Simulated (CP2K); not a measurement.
# GFN2-xTB run of CH4BrSi (SMILES C[SiH]Br)

Aim: the vertical electron affinity of CH4BrSi at GFN2-xTB, from 2 runs. 

Program for the calculation: CP2K 2026.2.

1 further run of the same task is left out (it didn't finish).

### 1 Starting point

CH4BrSi has 7 atoms, charge 0, and is taken as a doublet. As SMILES, `C[SiH]Br`. The shape is that of a GFN2-xTB optimisation.

Bond lengths: C1–Si2 1.894 Å, Si2–Br3 2.251 Å, C1–H4 1.086 Å, C1–H5 1.089 Å, C1–H6 1.087 Å, Si2–H7 1.459 Å. Angles: C1–Si2–Br3 108.3°, C1–Si2–H7 114.4°, Br3–Si2–H7 104.7°, Si2–C1–H4 111.0°, Si2–C1–H5 110.3°, Si2–C1–H6 111.6°, H4–C1–H5 108.0°, H4–C1–H6 108.1°, H5–C1–H6 107.7°.

### 2 The energy at GFN2-xTB

The input, molecule.inp:

```
&GLOBAL
   PROJECT_NAME molecule
   RUN_TYPE ENERGY
   PRINT_LEVEL MEDIUM
&END GLOBAL

&FORCE_EVAL
   METHOD Quickstep
   &DFT
      MULTIPLICITY 2
      UNRESTRICTED_KOHN_SHAM T
      &QS
         METHOD XTB
         EPS_DEFAULT 1.0E-10
         &XTB
            GFN_TYPE TBLITE
            &TBLITE
               METHOD GFN2
            &END TBLITE
            CHECK_ATOMIC_CHARGES F
         &END XTB
      &END QS
      &POISSON
         PERIODIC NONE
         POISSON_SOLVER ANALYTIC
      &END POISSON
      &SCF
         SCF_GUESS ATOMIC
         EPS_SCF 1.0E-07
         MAX_SCF 150
         ADDED_MOS 2
         &DIAGONALIZATION
            ALGORITHM STANDARD
         &END DIAGONALIZATION
         &MIXING
            METHOD DIRECT_P_MIXING
            ALPHA 0.4
         &END MIXING
      &END SCF
      &PRINT
         &MOMENTS
            PERIODIC F
            REFERENCE COM
            MAX_MOMENT 1
         &END MOMENTS
         &MO ON
            ENERGIES T
            OCCUPATION_NUMBERS T
            NDIGITS 6
            &EACH
               QS_SCF 0
            &END EACH
            ADD_LAST NUMERIC
         &END MO
         &HIRSHFELD OFF
         &END HIRSHFELD
      &END PRINT
   &END DFT
   &SUBSYS
      &CELL
         ABC 19.2 19.8 17.8
         PERIODIC NONE
      &END CELL
      &COORD
         C      8.624695    10.811510     8.644750
         Si    10.336305    10.034370     8.880140
         Br    10.067345     7.987760     9.778310
         H      8.704725    11.812240     8.230760
         H      8.108295    10.882990     9.601140
         H      8.004385    10.219090     7.976920
         H     11.195615    10.742370     9.823080
      &END COORD
   &END SUBSYS
&END FORCE_EVAL
```

Launch:

```sh
OMP_NUM_THREADS=1 cp2k.psmp molecule.inp > molecule.out
```

What it wrote, shortened:

```text
CP2K| version string:                                       CP2K version 2026.2
[...]
 GLOBAL| Method name                                                        CP2K
[...]
 GLOBAL| Run type                                                         ENERGY
[...]
                             - Atoms:                                          7
[...]
                             - Spherical basis functions:                     26
[...]
 Number of electrons:                                                         10
[...]
  *** SCF run converged in    22 steps ***
[...]
  Fermi energy:                                                -0.31534289217759
[...]
 TB_DIPOLE| Moment [Debye]          0.56495491       2.09360303      -1.36820162
 TB_DIPOLE| Derivative [a.u.]       0.00000000       0.00000000       0.00000000
[...]
 ENERGY| Total FORCE_EVAL ( QS ) energy [hartree]             -9.978600419174414
[...]
```

Run time: 0.48 s. Hardware: 1 thread of Arm Neoverse N1, shared host; peak memory 0.14 GiB.

### 3 The singlet anion at the same level

The input, qs.inp:

```
&GLOBAL
   PROJECT_NAME qs
   RUN_TYPE ENERGY
   PRINT_LEVEL MEDIUM
&END GLOBAL

&FORCE_EVAL
   METHOD Quickstep
   &DFT
      CHARGE -1
      &QS
         METHOD XTB
         EPS_DEFAULT 1.0E-10
         &XTB
            GFN_TYPE TBLITE
            &TBLITE
               METHOD GFN2
            &END TBLITE
            CHECK_ATOMIC_CHARGES F
         &END XTB
      &END QS
      &POISSON
         PERIODIC NONE
         POISSON_SOLVER ANALYTIC
      &END POISSON
      ! SCF settings
      &SCF
         SCF_GUESS ATOMIC
         EPS_SCF 1.0E-07
         MAX_SCF 150
         ADDED_MOS 8
         &DIAGONALIZATION
            ALGORITHM STANDARD
         &END DIAGONALIZATION
         &MIXING
            METHOD DIRECT_P_MIXING
            ALPHA 0.4
         &END MIXING
      &END SCF
      ! extra output
      &PRINT
         &MOMENTS
            PERIODIC F
            REFERENCE COM
            MAX_MOMENT 1
         &END MOMENTS
         &MO ON
            ENERGIES T
            OCCUPATION_NUMBERS T
            NDIGITS 6
            &EACH
               QS_SCF 0
            &END EACH
            ADD_LAST NUMERIC
         &END MO
         &HIRSHFELD OFF
         &END HIRSHFELD
      &END PRINT
   &END DFT
   &SUBSYS
      ! vacuum box
      &CELL
         ABC 19.2 19.8 17.8
         PERIODIC NONE
      &END CELL
      &COORD
         C      8.624695    10.811510     8.644750
         Si    10.336305    10.034370     8.880140
         Br    10.067345     7.987760     9.778310
         H      8.704725    11.812240     8.230760
         H      8.108295    10.882990     9.601140
         H      8.004385    10.219090     7.976920
         H     11.195615    10.742370     9.823080
      &END COORD
   &END SUBSYS
&END FORCE_EVAL
```

Launch:

```sh
OMP_NUM_THREADS=1 cp2k.psmp -i qs.inp -o qs.out
```

What it wrote, shortened:

```text
CP2K| version string:                                       CP2K version 2026.2
[...]
 GLOBAL| Method name                                                        CP2K
[...]
 GLOBAL| Run type                                                         ENERGY
[...]
                             - Atoms:                                          7
[...]
                             - Spherical basis functions:                     26
[...]
 Number of electrons:                                                         20
[...]
  *** SCF run converged in    18 steps ***
[...]
  Fermi energy:                                                 0.00673281780838
[...]
 TB_DIPOLE| Moment [Debye]          1.18620564      -3.07938825      -0.16256275
 TB_DIPOLE| Derivative [a.u.]       0.00000000       0.00000000       0.00000000
[...]
 ENERGY| Total FORCE_EVAL ( QS ) energy [hartree]            -10.177395342572087
[...]
```

It took 0.42 s on 1 thread of Arm Neoverse N1, shared host; peak memory 0.14 GiB.

### 4 Results

At GFN2-xTB:

| quantity | value |
| --- | --- |
| doublet CH4BrSi: total energy | -9.97860 Eh |
| doublet CH4BrSi: dipole moment (from atomic charges alone) | 2.56 D |
| doublet CH4BrSi: HOMO energy (highest over α and β) | -8.87 eV |
| doublet CH4BrSi: LUMO energy (lowest over α and β) | -8.29 eV |
| singlet anion: total energy | -10.17740 Eh |
| singlet anion: HOMO energy | -2.59 eV |
| singlet anion: LUMO energy | 1.08 eV |
| singlet anion: HOMO–LUMO gap | 3.67 eV |
| vertical electron affinity (to the singlet anion) | 5.409 eV |

In words: At fixed nuclei the extra electron is bound by 5.41 eV (125 kcal/mol). A minimal valence basis can't be trusted even for the sign of an electron affinity. No empirical shift is applied, and without it xTB methods put this difference several eV too high. The dipole (doublet CH4BrSi) comes from point charges on the atoms alone, without atomic dipoles, so it is partial.
